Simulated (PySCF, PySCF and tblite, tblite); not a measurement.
# C5H4NS−: a path driven as rotation about a bond, and NMR exchange

Aim: the barrier and rate of rotation about a bond in C5H4NS− (`C=C/C=C(/[S-])C#N`), and what it does to NMR lines.

Computed with tblite 0.8.0 (tight binding) and PySCF 2.14.0 (DFT, with response routines of our own); each step states its level. Atoms count from 0 throughout.

## (1) The molecule as given

11 atoms, charge -1, multiplicity 1; geometry from: force field or distance geometry start.

Bonds of the start (Å): C0–C1 1.33, C0–H7 1.09, C0–H8 1.09, C1–C2 1.47, C1–H9 1.08, C2–C3 1.35, C2–H10 1.09, C3–C5 1.43, C3–S4 1.76, C5–N6 1.17.

## (2) GFN2-xTB relaxation, start minimum

Job settings and geometry (Å):

```
{"job": {"xc": "GFN2-xTB", "basis": "xTB", "kind": "relax"}, "charge": -1, "multiplicity": 1}
C     -2.087900    -0.428500    -0.072000
C     -0.894000     0.157100    -0.097500
C      0.349300    -0.590400     0.124300
C      1.599900    -0.091700     0.114700
S      3.050900    -1.043900     0.388900
C      1.831900     1.305400    -0.102200
N      1.953600     2.453300    -0.289800
H     -2.984500     0.170800    -0.227800
H     -2.212500    -1.493200     0.102800
H     -0.825400     1.222100    -0.260700
H      0.224200    -1.658300     0.293300
```

The run is started by

```bash
> OMP_NUM_THREADS=1 python ens_run.py task.json out
```

One launch serves the whole session.

Output:

```text
step      E/eV     max force
  0    -518.68911    2.028
  1    -518.72382    4.256
  2    -518.75639    2.252
  3    -518.79969    0.644
  4    -518.80939    0.280
  5    -518.81448    0.245
  6    -518.81899    0.207
  7    -518.82209    0.205
  8    -518.82710    0.244
  9    -518.83060    0.187
 10    -518.83275    0.103
 11    -518.83393    0.118
 12    -518.83493    0.109
 13    -518.83587    0.079
 14    -518.83665    0.084
 15    -518.83726    0.089
 16    -518.83785    0.094
 17    -518.83849    0.086
 18    -518.83898    0.054
 19    -518.83920    0.029
 20    -518.83928    0.020
 21    -518.83933    0.026
 22    -518.83942    0.026
 23    -518.83951    0.026
 24    -518.83958    0.019
 25    -518.83962    0.015
 26    -518.83965    0.015
 27    -518.83967    0.012
 28    -518.83968    0.007
 29    -518.83968    0.006
 30    -518.83969    0.007
 31    -518.83970    0.011
 32    -518.83971    0.012
 33    -518.83972    0.009
 34    -518.83973    0.009
 35    -518.83975    0.009
 36    -518.83976    0.011
 37    -518.83978    0.011
 38    -518.83979    0.007
 39    -518.83979    0.005
 40    -518.83979    0.004
 41    -518.83980    0.003
 42    -518.83980    0.001
```

Gain 0.151 eV; displacement 0.07 Å root mean square.

## (3) Relaxed scan, rotation

Job settings and geometry (Å):

```
{"job": {"xc": "GFN2-xTB", "basis": "xTB", "coordinate": [["t", [0, 1, 2, 3], 0.25], ["t", [0, 1, 2, 10], 0.25], ["t", [9, 1, 2, 3], 0.25], ["t", [9, 1, 2, 10], 0.25]], "kind": "drive"}, "charge": -1, "multiplicity": 1}
C     -2.107213    -0.414325    -0.073972
C     -0.869701     0.107809    -0.079302
C      0.324892    -0.628776     0.126996
C      1.577820    -0.071272     0.116323
S      3.045748    -0.913634     0.358496
C      1.773897     1.303318    -0.104797
N      2.020462     2.416984    -0.278223
H     -2.984920     0.190471    -0.236241
H     -2.273082    -1.466888     0.093881
H     -0.750124     1.173320    -0.252767
H      0.247645    -1.694335     0.303643
```

Output:

```text
point  coordinate     E/eV
  0    104.400     -518.80500
  1    118.900     -518.71274
  2    133.700     -518.57972
  3    148.900     -518.44124
  4    164.300     -518.33343
  5    180.100     -518.29677
  6    195.700     -518.34642
  7    211.000     -518.45193
  8    225.900     -518.56613
  9    240.600     -518.65479
 10    255.300     -518.70626
 11    270.000     -518.72263
```

The highest point is number 5, 11.7 kcal/mol above the first.

## (4) Nudged elastic band, leg 1

Changed since step 3:

```diff
@@ -1,2 +1,2 @@
-{"job": {"xc": "GFN2-xTB", "basis": "xTB", "coordinate": [["t", [0, 1, 2, 3], 0.25], ["t", [0, 1, 2, 10], 0.25], ["t", [9, 1, 2, 3], 0.25], ["t", [9, 1, 2, 10], 0.25]], "kind": "drive"}, "charge": -1, "multiplicity": 1}
+{"job": {"xc": "GFN2-xTB", "basis": "xTB", "kind": "neb"}, "charge": -1, "multiplicity": 1}
 C     -2.107213    -0.414325    -0.073972
```

Output:

```text
image   E - E0 / eV
  0       0.0000
  1       0.1218
  2       0.3915
  3       0.5415
  4       0.3477
  5       0.1639
  6       0.1168
```

The highest point is number 3, 12.5 kcal/mol above the first.

## (5) Saddle search, leg 1

Job settings and geometry (Å):

```
{"job": {"xc": "GFN2-xTB", "basis": "xTB", "kind": "saddle"}, "charge": -1, "multiplicity": 1}
C     -1.866964    -0.035228     0.228501
C     -0.876759    -0.167501    -0.638405
C      0.410572    -0.808241    -0.340151
C      1.482663    -0.149170     0.164795
S      3.024134    -0.829041     0.516100
C      1.431436     1.231783     0.430314
N      1.479617     2.362660     0.652717
H     -2.799820     0.446008    -0.027457
H     -1.781567    -0.402363     1.239028
H     -1.007968     0.212678    -1.652549
H      0.504657    -1.861586    -0.572893
```

Output:

```text
step      E/eV     max force
  0    -518.29829   0.0299
  1    -518.29642   0.0333
  2    -518.29647   0.0017
lowest wavenumbers (cm-1): -236.0 101.1 114.9 178.4 229.1 319.7
```

Point group C1; 1 imaginary mode, 236i cm⁻¹, carried by H9, H8, C0, C1. Steps downhill from it reached both ends.

## (6) Shieldings, start: PBE0/pcSseg-1

Job settings and geometry (Å):

```
{"job": {"kind": "nmr", "xc": "PBE0", "basis": "pcSseg-1", "pop": false}, "charge": -1, "multiplicity": 1}
C     -2.107213    -0.414325    -0.073972
C     -0.869701     0.107809    -0.079302
C      0.324892    -0.628776     0.126996
C      1.577820    -0.071272     0.116323
S      3.045748    -0.913634     0.358496
C      1.773897     1.303318    -0.104797
N      2.020462     2.416984    -0.278223
H     -2.984920     0.190471    -0.236241
H     -2.273082    -1.466888     0.093881
H     -0.750124     1.173320    -0.252767
H      0.247645    -1.694335     0.303643
```

Output:

```text
coarse grid: 10600 points
cycle   1  E = -645.2912987292  dE =  9.495e-01  |g| = 5.043e-01  |ddm| = 3.485e+00
cycle   2  E = -645.2088005994  dE =  8.250e-02  |g| = 8.160e-01  |ddm| = 1.651e+00
cycle   3  E = -645.3574494104  dE = -1.486e-01  |g| = 2.189e-01  |ddm| = 1.039e+00
cycle   4  E = -645.3692812500  dE = -1.183e-02  |g| = 4.582e-02  |ddm| = 2.857e-01
cycle   5  E = -645.3696531657  dE = -3.719e-04  |g| = 2.099e-02  |ddm| = 6.179e-02
cycle   6  E = -645.3697686426  dE = -1.155e-04  |g| = 5.012e-03  |ddm| = 3.027e-02
cycle   7  E = -645.3697749793  dE = -6.337e-06  |g| = 2.640e-03  |ddm| = 9.937e-03
final grid: 100272 points
cycle   8  E = -645.4135693986  dE =  6.875e-06  |g| = 1.240e-02  |ddm| = 3.293e-02
cycle   9  E = -645.4134143338  dE =  1.551e-04  |g| = 2.472e-02  |ddm| = 4.748e-02
cycle  10  E = -645.4136150814  dE = -2.007e-04  |g| = 1.872e-03  |ddm| = 3.532e-02
cycle  11  E = -645.4136160734  dE = -9.920e-07  |g| = 5.972e-04  |ddm| = 2.505e-03
cycle  12  E = -645.4136161655  dE = -9.214e-08  |g| = 1.997e-04  |ddm| = 9.848e-04
cycle  13  E = -645.4136161727  dE = -7.224e-09  |g| = 7.160e-05  |ddm| = 1.950e-04
cycle  14  E = -645.4136161739  dE = -1.174e-09  |g| = 2.264e-05  |ddm| = 8.966e-05
cycle  15  E = -645.4136161741  dE = -1.373e-10  |g| = 6.493e-06  |ddm| = 3.079e-05
converged SCF energy = -645.4136161741

GIAO shielding tensors (ppm)
atom      isotropic    diamagn.    paramagn.     s11        s22        s33       span
  0 C       94.516     253.277    -158.761      9.485    115.835    158.229    148.744
  1 C       40.812     255.175    -214.363    -66.913     32.835    156.515    223.428
  2 C       48.703     250.773    -202.070    -53.863     78.788    121.183    175.046
  3 C       31.307     254.795    -223.487    -86.437     36.399    143.960    230.397
  4 S      238.362    1054.397    -816.035    -72.163    267.154    520.096    592.259
  5 C       63.626     260.148    -196.523    -66.640    -39.188    296.704    363.344
  6 N      -32.131     342.682    -374.813   -145.948   -130.469    180.025    325.973
  7 H       28.050      30.847      -2.797     26.218     26.297     31.635      5.417
  8 H       27.642      32.016      -4.375     25.776     25.912     31.237      5.461
  9 H       24.900      33.594      -8.694     21.352     23.624     29.723      8.371
 10 H       24.870      32.719      -7.849     21.863     23.661     29.087      7.225
```

Wall time 9.6 s (1 thread of Arm Neoverse V2, shared host); peak memory 0.71 GiB.

This run: HOMO -1.00 eV, LUMO 2.64 eV.

## (7) Shieldings, saddle of leg 1: PBE0/pcSseg-1

Job settings and geometry (Å):

```
{"job": {"kind": "nmr", "xc": "PBE0", "basis": "pcSseg-1", "pop": false}, "charge": -1, "multiplicity": 1}
C     -1.874702    -0.049366     0.223380
C     -0.871624    -0.155498    -0.632078
C      0.409290    -0.808829    -0.331388
C      1.490557    -0.147384     0.150370
S      3.028373    -0.830474     0.509464
C      1.439797     1.235060     0.408499
N      1.479576     2.364940     0.637700
H     -2.803428     0.441113    -0.029767
H     -1.801475    -0.442551     1.225054
H     -0.982964     0.263630    -1.632967
H      0.486600    -1.870641    -0.528268
```

Output:

```text
coarse grid: 10600 points
cycle   1  E = -645.2677275486  dE =  9.385e-01  |g| = 5.101e-01  |ddm| = 3.420e+00
cycle   2  E = -645.1848688024  dE =  8.286e-02  |g| = 8.218e-01  |ddm| = 1.757e+00
cycle   3  E = -645.3350023463  dE = -1.501e-01  |g| = 2.312e-01  |ddm| = 1.095e+00
cycle   4  E = -645.3483899946  dE = -1.339e-02  |g| = 4.676e-02  |ddm| = 2.994e-01
cycle   5  E = -645.3488097357  dE = -4.197e-04  |g| = 1.841e-02  |ddm| = 5.812e-02
cycle   6  E = -645.3488953277  dE = -8.559e-05  |g| = 5.019e-03  |ddm| = 2.676e-02
cycle   7  E = -645.3489013337  dE = -6.006e-06  |g| = 1.433e-03  |ddm| = 6.208e-03
final grid: 100272 points
cycle   8  E = -645.3928658773  dE = -1.818e-05  |g| = 7.332e-03  |ddm| = 2.808e-02
cycle   9  E = -645.3928433977  dE =  2.248e-05  |g| = 1.124e-02  |ddm| = 2.266e-02
cycle  10  E = -645.3928789054  dE = -3.551e-05  |g| = 2.375e-03  |ddm| = 1.780e-02
cycle  11  E = -645.3928803569  dE = -1.452e-06  |g| = 4.809e-04  |ddm| = 2.703e-03
cycle  12  E = -645.3928804115  dE = -5.461e-08  |g| = 1.650e-04  |ddm| = 6.730e-04
cycle  13  E = -645.3928804165  dE = -5.014e-09  |g| = 7.101e-05  |ddm| = 1.780e-04
cycle  14  E = -645.3928804175  dE = -1.005e-09  |g| = 2.497e-05  |ddm| = 8.144e-05
cycle  15  E = -645.3928804177  dE = -1.733e-10  |g| = 4.157e-06  |ddm| = 3.287e-05
converged SCF energy = -645.3928804177

GIAO shielding tensors (ppm)
atom      isotropic    diamagn.    paramagn.     s11        s22        s33       span
  0 C       66.189     255.344    -189.155    -45.003     86.019    157.550    202.553
  1 C       33.798     255.322    -221.525    -88.538     40.413    149.518    238.056
  2 C       59.995     251.876    -191.880    -50.061    108.380    121.667    171.728
  3 C       39.161     254.416    -215.256    -78.323     49.246    146.560    224.883
  4 S      345.545    1054.567    -709.022     61.108    475.392    500.136    439.028
  5 C       62.769     260.640    -197.871    -67.568    -40.065    295.940    363.508
  6 N      -29.521     343.035    -372.556   -146.741   -121.277    179.454    326.194
  7 H       26.757      31.010      -4.252     23.824     26.465     29.982      6.158
  8 H       26.768      32.389      -5.621     23.329     26.625     30.349      7.020
  9 H       24.668      31.577      -6.909     22.223     24.512     27.270      5.047
 10 H       25.226      31.736      -6.509     23.585     24.697     27.398      3.813
```

It took 9.7 s on 1 thread of Arm Neoverse V2, shared host; peak memory 0.72 GiB.

This run: HOMO -0.77 eV, LUMO 3.35 eV.

## (8) Shieldings, end: PBE0/pcSseg-1

Job settings and geometry (Å):

```
{"job": {"kind": "nmr", "xc": "PBE0", "basis": "pcSseg-1", "pop": false}, "charge": -1, "multiplicity": 1}
C     -1.650947     0.428597     0.033154
C     -0.961034    -0.517485    -0.623076
C      0.436174    -0.789647    -0.580965
C      1.409571    -0.148308     0.139586
S      3.067704    -0.583818     0.102434
C      1.202162     0.941483     0.999974
N      1.166654     1.835121     1.730072
H     -2.718771     0.527206    -0.089124
H     -1.176829     1.123176     0.702945
H     -1.520770    -1.179911    -1.281574
H      0.783216    -1.612139    -1.196732
```

Output:

```text
coarse grid: 10600 points
cycle   1  E = -645.2831250715  dE =  9.538e-01  |g| = 5.026e-01  |ddm| = 3.485e+00
cycle   2  E = -645.2054513075  dE =  7.767e-02  |g| = 7.977e-01  |ddm| = 1.637e+00
cycle   3  E = -645.3481066349  dE = -1.427e-01  |g| = 2.225e-01  |ddm| = 1.016e+00
cycle   4  E = -645.3603419186  dE = -1.224e-02  |g| = 4.307e-02  |ddm| = 2.900e-01
cycle   5  E = -645.3606694620  dE = -3.275e-04  |g| = 1.963e-02  |ddm| = 5.884e-02
cycle   6  E = -645.3607711801  dE = -1.017e-04  |g| = 4.941e-03  |ddm| = 3.078e-02
cycle   7  E = -645.3607769988  dE = -5.819e-06  |g| = 2.145e-03  |ddm| = 8.366e-03
final grid: 100272 points
cycle   8  E = -645.4044252002  dE =  2.589e-06  |g| = 1.165e-02  |ddm| = 3.249e-02
cycle   9  E = -645.4042893995  dE =  1.358e-04  |g| = 2.311e-02  |ddm| = 4.453e-02
cycle  10  E = -645.4044648702  dE = -1.755e-04  |g| = 1.978e-03  |ddm| = 3.360e-02
cycle  11  E = -645.4044660217  dE = -1.152e-06  |g| = 5.461e-04  |ddm| = 2.712e-03
cycle  12  E = -645.4044660964  dE = -7.471e-08  |g| = 2.076e-04  |ddm| = 9.486e-04
cycle  13  E = -645.4044661042  dE = -7.809e-09  |g| = 7.283e-05  |ddm| = 1.962e-04
cycle  14  E = -645.4044661054  dE = -1.193e-09  |g| = 2.259e-05  |ddm| = 8.433e-05
cycle  15  E = -645.4044661055  dE = -1.284e-10  |g| = 4.362e-06  |ddm| = 2.637e-05
converged SCF energy = -645.4044661055

GIAO shielding tensors (ppm)
atom      isotropic    diamagn.    paramagn.     s11        s22        s33       span
  0 C       86.818     256.711    -169.893    -16.129    105.663    170.919    187.048
  1 C       48.571     254.519    -205.948    -77.782     67.059    156.435    234.217
  2 C       58.147     249.931    -191.784    -55.733    100.781    129.391    185.124
  3 C       34.422     254.454    -220.032    -81.966     30.808    154.424    236.390
  4 S      177.475    1054.449    -876.974   -153.365    229.424    456.368    609.733
  5 C       61.484     260.529    -199.045    -74.048    -39.871    298.373    372.421
  6 N      -44.952     342.568    -387.520   -161.058   -121.939    148.140    309.198
  7 H       27.493      30.955      -3.462     25.354     26.731     30.395      5.041
  8 H       25.871      34.314      -8.443     22.199     26.381     29.034      6.834
  9 H       25.926      31.107      -5.181     23.913     24.769     29.098      5.185
 10 H       25.174      31.650      -6.476     22.936     24.107     28.480      5.544
```

It took 9.8 s on 1 thread of Arm Neoverse V2, shared host; peak memory 0.72 GiB.

Key values: HOMO -0.90 eV, LUMO 2.51 eV.

## (9) The path in numbers

Job settings and geometry (Å):

```
{"job": {"smiles": "C=C/C=C(/[S-])C#N", "charge": -1, "mult": 1, "motion": "rotation", "what": "diene or enone", "atoms": [1, 2], "drives": [{"terms": [["t", [0, 1, 2, 3], 0.25], ["t", [0, 1, 2, 10], 0.25], ["t", [9, 1, 2, 3], 0.25], ["t", [9, 1, 2, 10], 0.25]], "by": 180, "n": 12}], "study": "path", "level": {"kind": "nmr", "xc": "PBE0", "basis": "pcSseg-1"}, "fields": [60, 500, 900], "first": 4, "seed": 841, "kind": "path"}, "charge": -1, "multiplicity": 1}
C     -2.107213    -0.414325    -0.073972
C     -0.869701     0.107809    -0.079302
C      0.324892    -0.628776     0.126996
C      1.577820    -0.071272     0.116323
S      3.045748    -0.913634     0.358496
C      1.773897     1.303318    -0.104797
N      2.020462     2.416984    -0.278223
H     -2.984920     0.190471    -0.236241
H     -2.273082    -1.466888     0.093881
H     -0.750124     1.173320    -0.252767
H      0.247645    -1.694335     0.303643
```

Output:

```text
stationary points (kcal/mol above the start)
  n  kind          group   xTB      DFT    lowest mode
  0  minimum      Cs       0.00     0.00     117.4
  1  saddle       C1      12.53    12.88    -236.0
  2  minimum      Cs       2.69     5.44      70.6

GFN2-xTB energies: T/K, barrier G, reaction G (kcal/mol), k forward, k back (1/s)
 150.00    11.85     2.84   3.44e-05      0.472
 200.00    11.90     2.87       0.83   1.13e+03
 250.00    11.97     2.90        359   1.24e+05
 298.15    12.05     2.94   1.82e+04   2.61e+06
 350.00    12.15     2.99   3.76e+05   2.75e+07
 400.00    12.27     3.03   3.32e+06   1.51e+08
 500.00    12.52     3.13   7.02e+07   1.64e+09

PBE0/pcSseg-1 + D3(BJ) energies: T/K, barrier G, reaction G (kcal/mol), k forward, k back (1/s)
 150.00    12.20     5.58   1.05e-05   1.42e+03
 200.00    12.25     5.61       0.34   4.61e+05
 250.00    12.32     5.65        176   1.52e+07
 298.15    12.41     5.69      1e+04   1.47e+08
 350.00    12.51     5.73   2.26e+05   8.53e+08
 400.00    12.62     5.78   2.12e+06   3.04e+09
 500.00    12.87     5.87   4.91e+07   1.82e+10
```

Barriers by level (kcal/mol; entropies in cal/(mol K)). Zero-point and thermal terms come from xTB in every row. ΔG‡ leaves symmetry out; the rate counts equivalent paths (a factor of 2); effective ΔG‡, where given, is the barrier that would give that rate by Eyring's equation alone:

```tsv
level	ΔE‡	with zero-point	ΔH‡	ΔS‡	ΔG‡ (298 K)	ΔE of reaction	k at 298 K (1/s)	effective ΔG‡
GFN2-xTB	12.53	11.80	11.55	-1.7	12.05	2.69	1.8e+04	11.64
PBE0/pcSseg-1 + D3(BJ)	12.88	12.16	11.90	-1.7	12.41	5.44	1e+04	12.00
```

Sites that the driver pairs across this motion, and where their lines would merge (no couplings; faster rotations or exchange between molecules can average them sooner):

```tsv
nucleus	sites: shielding (ppm)	proton frequency (MHz)	spread (Hz)	coalescence (K)	lines at 298 K
¹³C	C2: 48.7; C2 (end): 58.1	900	2138	not given	–
¹³C	C1: 40.8; C1 (end): 48.6	900	1756	not given	–
¹³C	C0: 94.5; C0 (end): 86.8	900	1743	not given	–
¹H	H8: 27.64; H8 (end): 25.87	900	1593	not given	–
¹⁵N	N6: -32.1; N6 (end): -45.0	900	1170	not given	–
¹H	H9: 24.90; H9 (end): 25.93	900	924	not given	–
¹³C	C3: 31.3; C3 (end): 34.4	900	705	not given	–
¹H	H7: 28.05; H7 (end): 27.49	900	501	not given	–
```

A dash: the driver gave no coalescence for this row (it judged the minor form too scarce).

Rows that set an atom against itself at the end compare its shielding in the two forms.

## (10) Nudged elastic band, band settings drawn wide

Job settings and geometry (Å):

```
{"job": {"images": 11, "spring": 1.0, "start": "idpp", "climb": true, "fmax": 0.03, "method": "GFN1-xTB", "steps": 200, "xc": "GFN1-xTB", "basis": "xTB", "kind": "neb"}, "charge": -1, "multiplicity": 1}
C     -2.107213    -0.414325    -0.073972
C     -0.869701     0.107809    -0.079302
C      0.324892    -0.628776     0.126996
C      1.577820    -0.071272     0.116323
S      3.045748    -0.913634     0.358496
C      1.773897     1.303318    -0.104797
N      2.020462     2.416984    -0.278223
H     -2.984920     0.190471    -0.236241
H     -2.273082    -1.466888     0.093881
H     -0.750124     1.173320    -0.252767
H      0.247645    -1.694335     0.303643
```

Output:

```text
image   E - E0 / eV
  0       0.0000
  1       0.0129
  2       0.1191
  3       0.2940
  4       0.5026
  5       0.6175
  6       0.5058
  7       0.3151
  8       0.1735
  9       0.1053
 10       0.1096
```

The run did not converge, so its numbers are no properties of the molecule.

## (11) Shieldings, start: PBE0/pcSseg-1

Changed since step 10:

```diff
@@ -1,2 +1,2 @@
-{"job": {"images": 11, "spring": 1.0, "start": "idpp", "climb": true, "fmax": 0.03, "method": "GFN1-xTB", "steps": 200, "xc": "GFN1-xTB", "basis": "xTB", "kind": "neb"}, "charge": -1, "multiplicity": 1}
+{"job": {"kind": "nmr", "xc": "PBE0", "basis": "pcSseg-1", "d3": false, "pop": false}, "charge": -1, "multiplicity": 1}
 C     -2.107213    -0.414325    -0.073972
```

Output:

```text
coarse grid: 10600 points
cycle   1  E = -645.2912987292  dE =  9.495e-01  |g| = 5.043e-01  |ddm| = 3.485e+00
cycle   2  E = -645.2088005994  dE =  8.250e-02  |g| = 8.160e-01  |ddm| = 1.651e+00
cycle   3  E = -645.3574494104  dE = -1.486e-01  |g| = 2.189e-01  |ddm| = 1.039e+00
cycle   4  E = -645.3692812500  dE = -1.183e-02  |g| = 4.582e-02  |ddm| = 2.857e-01
cycle   5  E = -645.3696531657  dE = -3.719e-04  |g| = 2.099e-02  |ddm| = 6.179e-02
cycle   6  E = -645.3697686426  dE = -1.155e-04  |g| = 5.012e-03  |ddm| = 3.027e-02
cycle   7  E = -645.3697749793  dE = -6.337e-06  |g| = 2.640e-03  |ddm| = 9.937e-03
final grid: 100272 points
cycle   8  E = -645.4135693986  dE =  6.875e-06  |g| = 1.240e-02  |ddm| = 3.293e-02
cycle   9  E = -645.4134143338  dE =  1.551e-04  |g| = 2.472e-02  |ddm| = 4.748e-02
cycle  10  E = -645.4136150814  dE = -2.007e-04  |g| = 1.872e-03  |ddm| = 3.532e-02
cycle  11  E = -645.4136160734  dE = -9.920e-07  |g| = 5.972e-04  |ddm| = 2.505e-03
cycle  12  E = -645.4136161655  dE = -9.214e-08  |g| = 1.997e-04  |ddm| = 9.848e-04
cycle  13  E = -645.4136161727  dE = -7.224e-09  |g| = 7.160e-05  |ddm| = 1.950e-04
cycle  14  E = -645.4136161739  dE = -1.174e-09  |g| = 2.264e-05  |ddm| = 8.966e-05
cycle  15  E = -645.4136161741  dE = -1.373e-10  |g| = 6.493e-06  |ddm| = 3.079e-05
converged SCF energy = -645.4136161741

GIAO shielding tensors (ppm)
atom      isotropic    diamagn.    paramagn.     s11        s22        s33       span
  0 C       94.516     253.277    -158.761      9.485    115.835    158.229    148.744
  1 C       40.812     255.175    -214.363    -66.913     32.835    156.515    223.428
  2 C       48.703     250.773    -202.070    -53.863     78.788    121.183    175.046
  3 C       31.307     254.795    -223.487    -86.437     36.399    143.960    230.397
  4 S      238.362    1054.397    -816.035    -72.163    267.154    520.096    592.259
  5 C       63.626     260.148    -196.523    -66.640    -39.188    296.704    363.344
  6 N      -32.131     342.682    -374.813   -145.948   -130.469    180.025    325.973
  7 H       28.050      30.847      -2.797     26.218     26.297     31.635      5.417
  8 H       27.642      32.016      -4.375     25.776     25.912     31.237      5.461
  9 H       24.900      33.594      -8.694     21.352     23.624     29.723      8.371
 10 H       24.870      32.719      -7.849     21.863     23.661     29.087      7.225
```

Run time: 9.6 s. Hardware: 1 thread of Arm Neoverse V2, shared host; peak memory 0.73 GiB.

This run: HOMO -1.00 eV, LUMO 2.64 eV.

(Part 1 of 2 ends here.)
